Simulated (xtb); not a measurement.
# C2H10AlNO (SMILES C[O][AlH-]([CH3])[NH3+]): GFN1-xTB

Aim: an optimisation with harmonic vibrations of C2H10AlNO. 

The calculation is run with xtb 6.7.1.

15 further runs of the same task are left out: 15 set aside as unsound or not needed.

## (1) Starting point

C2H10AlNO has 15 atoms, charge 0, and is taken as a singlet. SMILES: `C[O][AlH-]([CH3])[NH3+]`. Geometry: a GFN2-xTB relaxation, a rough one for these elements and not checked as a minimum. This is one conformer, not always the lowest. The run starts from this shape.

Bond lengths: C1–O2 1.389 Å, O2–Al3 1.663 Å, Al3–C4 2.006 Å, Al3–N5 2.106 Å, C1–H6 1.096 Å, C1–H7 1.094 Å, C1–H8 1.094 Å, Al3–H9 1.549 Å, C4–H10 1.094 Å, C4–H11 1.095 Å, C4–H12 1.096 Å, N5–H13 1.015 Å, N5–H14 1.016 Å, N5–H15 1.014 Å. Some angles: C1–O2–Al3 176.6°, O2–Al3–C4 121.7°, O2–Al3–N5 99.6°, C4–Al3–N5 99.9°, O2–C1–H6 110.5°, O2–C1–H7 110.4°, O2–C1–H8 110.5°, O2–Al3–H9 112.1°, C4–Al3–H9 119.8°, N5–Al3–H9 95.6°.

## (2) An optimisation with harmonic vibrations at GFN1-xTB

Contents of input.xyz:

```xyz
15

C     -1.81277000    -1.44633000    -1.17206000
O     -0.84197000    -0.88100000    -0.35545000
Al     0.36481000    -0.29330000     0.62571000
C      2.20922000     0.06989000    -0.07449000
N     -0.32047000     1.68111000     0.88343000
H     -2.62994000    -0.73672000    -1.34451000
H     -2.22707000    -2.34480000    -0.70579000
H     -1.38510000    -1.72495000    -2.13969000
H      0.17189000    -0.71516000     2.10351000
H      2.87777000     0.42122000     0.71679000
H      2.67710000    -0.83831000    -0.46868000
H      2.27914000     0.80708000    -0.88316000
H     -1.23781000     1.61085000     1.31271000
H     -0.41040000     2.17922000     0.00253000
H      0.28561000     2.21120000     1.49915000
```

Launch:

```sh
$ xtb --ohess vtight --gfn 1 -- input.xyz | tee xtb.out
```

Output:

```text
* xtb version 6.7.1
[...]
          :  # basis functions                  46          :
[...]
          :  # electrons                        32          :
[...]
          :  Hamiltonian                  GFN1-xTB          :
[...]
          :  net charge                          0          :
          :  unpaired electrons                  0          :
[...]
   *** convergence criteria satisfied after 9 iterations ***
[...]
   *** GEOMETRY OPTIMIZATION CONVERGED AFTER 44 ITERATIONS ***
[...]
   *** convergence criteria satisfied after 3 iterations ***
[...]
         ::                     SUMMARY                     ::
         :::::::::::::::::::::::::::::::::::::::::::::::::::::
         :: total energy             -18.892742192267 Eh    ::
         :: gradient norm              0.000036682179 Eh/a0 ::
         :: HOMO-LUMO gap              5.916266503221 eV    ::
         ::.................................................::
         :: SCC energy               -19.064855883231 Eh    ::
         :: -> electrostatic           0.074222836710 Eh    ::
         :: repulsion energy           0.176523219278 Eh    ::
         :: dispersion energy         -0.004409528314 Eh    ::
         :: halogen bond corr.         0.000000000000 Eh    ::
         :: add. restraining           0.000000000000 Eh    ::
         :: total charge              -0.000000000000 e     ::
         :::::::::::::::::::::::::::::::::::::::::::::::::::::
[...]
        16        2.0000           -0.3872567             -10.5378 (HOMO)
        17                         -0.1698379              -4.6215 (LUMO)
[...]
 projected vibrational frequencies (cm⁻¹)
eigval :       -0.00    -0.00     0.00     0.00     0.00     0.00
eigval :       51.84    64.68    72.02    85.58    96.26   130.41
eigval :      165.16   173.88   303.32   344.27   383.37   495.67
eigval :      551.72   569.26   591.87   623.85   671.30  1173.25
eigval :     1193.84  1197.27  1218.46  1257.94  1451.32  1459.75
eigval :     1469.65  1498.42  1499.98  1569.64  1578.50  1674.33
eigval :     2934.92  2940.13  2951.03  2954.67  2968.39  2978.02
eigval :     3436.52  3517.55  3529.55
[...]
         ::                  THERMODYNAMIC                  ::
         :::::::::::::::::::::::::::::::::::::::::::::::::::::
         :: total free energy         -18.810629417610 Eh   ::
         ::.................................................::
         :: total energy              -18.892742192267 Eh   ::
         :: zero point energy           0.118071931737 Eh   ::
         :: G(RRHO) w/o ZPVE           -0.035959157080 Eh   ::
         :: G(RRHO) contrib.            0.082112774657 Eh   ::
         :::::::::::::::::::::::::::::::::::::::::::::::::::::
[...]
          | TOTAL ENERGY              -18.892742192267 Eh   |
          | TOTAL ENTHALPY            -18.762807274261 Eh   |
          | TOTAL FREE ENERGY         -18.810629417610 Eh   |
          | GRADIENT NORM               0.000036679788 Eh/α |
[...]
```

Standard error:

```text
normal termination of xtb
```

It also wrote xtbopt.xyz:

```text
15
 energy: -18.892742192267 gnorm: 0.000036682179 xtb: 6.7.1
C           -1.71073312684451       -1.38837888587243       -1.19461193429053
O           -0.85152443753661       -0.80029192521127       -0.23579824498481
Al           0.43537474932267       -0.27052553831325        0.81353345171065
C            2.16840634721042       -0.02092268424852       -0.11962680473009
N           -0.32392923785713        1.71349273951509        0.96880468071398
H           -2.39854068394748       -0.63892724122130       -1.61591640706246
H           -2.32001571543661       -2.18563566540591       -0.74274481027031
H           -1.14529271400943       -1.82927794456993       -2.02930178394210
H            0.15562427973982       -0.76597725777490        2.24839356652415
H            2.89450437008687        0.57127497705460        0.44910667979968
H            2.66273760416193       -0.96966823196161       -0.35811910114137
H            2.01380531893547        0.49778830841040       -1.07494613882018
H           -1.31718805518561        1.53097251571509        1.01435005866430
H           -0.17176197882306        2.24866881064750        0.12582148691425
H           -0.09145671981630        2.30740802318423        1.75105530087991
```

It took 3.3 s on 1 thread of Intel Xeon Platinum 8488C (Sapphire Rapids), shared host.

## (3) Summary of results

Level: GFN1-xTB.

| quantity | value |
| --- | --- |
| total energy at the end | -18.89274 Eh |
| dipole moment | 5.35 D |
| HOMO energy | -10.54 eV |
| LUMO energy | -4.62 eV |
| HOMO–LUMO gap | 5.92 eV |
| dispersion energy | -11.58 kJ/mol |
| lowest harmonic wavenumber | 52 cm⁻¹ |
| highest harmonic wavenumber | 3530 cm⁻¹ |
| zero-point energy | 310.0 kJ/mol |

In words: At the final geometry: Bond lengths: C1–O2 1.415 Å, O2–Al3 1.743 Å, Al3–C4 1.984 Å, Al3–N5 2.130 Å, C1–H6 1.101 Å, C1–H7 1.100 Å, C1–H8 1.100 Å, Al3–H9 1.544 Å, C4–H10 1.096 Å, C4–H11 1.096 Å, C4–H12 1.098 Å, N5–H13 1.011 Å, N5–H14 1.010 Å, N5–H15 1.009 Å. Some angles: C1–O2–Al3 169.2°, O2–Al3–C4 113.6°, O2–Al3–N5 93.7°, C4–Al3–N5 103.2°, O2–C1–H6 110.8°, O2–C1–H7 111.0°, O2–C1–H8 111.6°, O2–Al3–H9 109.2°, C4–Al3–H9 129.5°, N5–Al3–H9 99.6°. All 39 modes are real, so the shape is a minimum at this level.
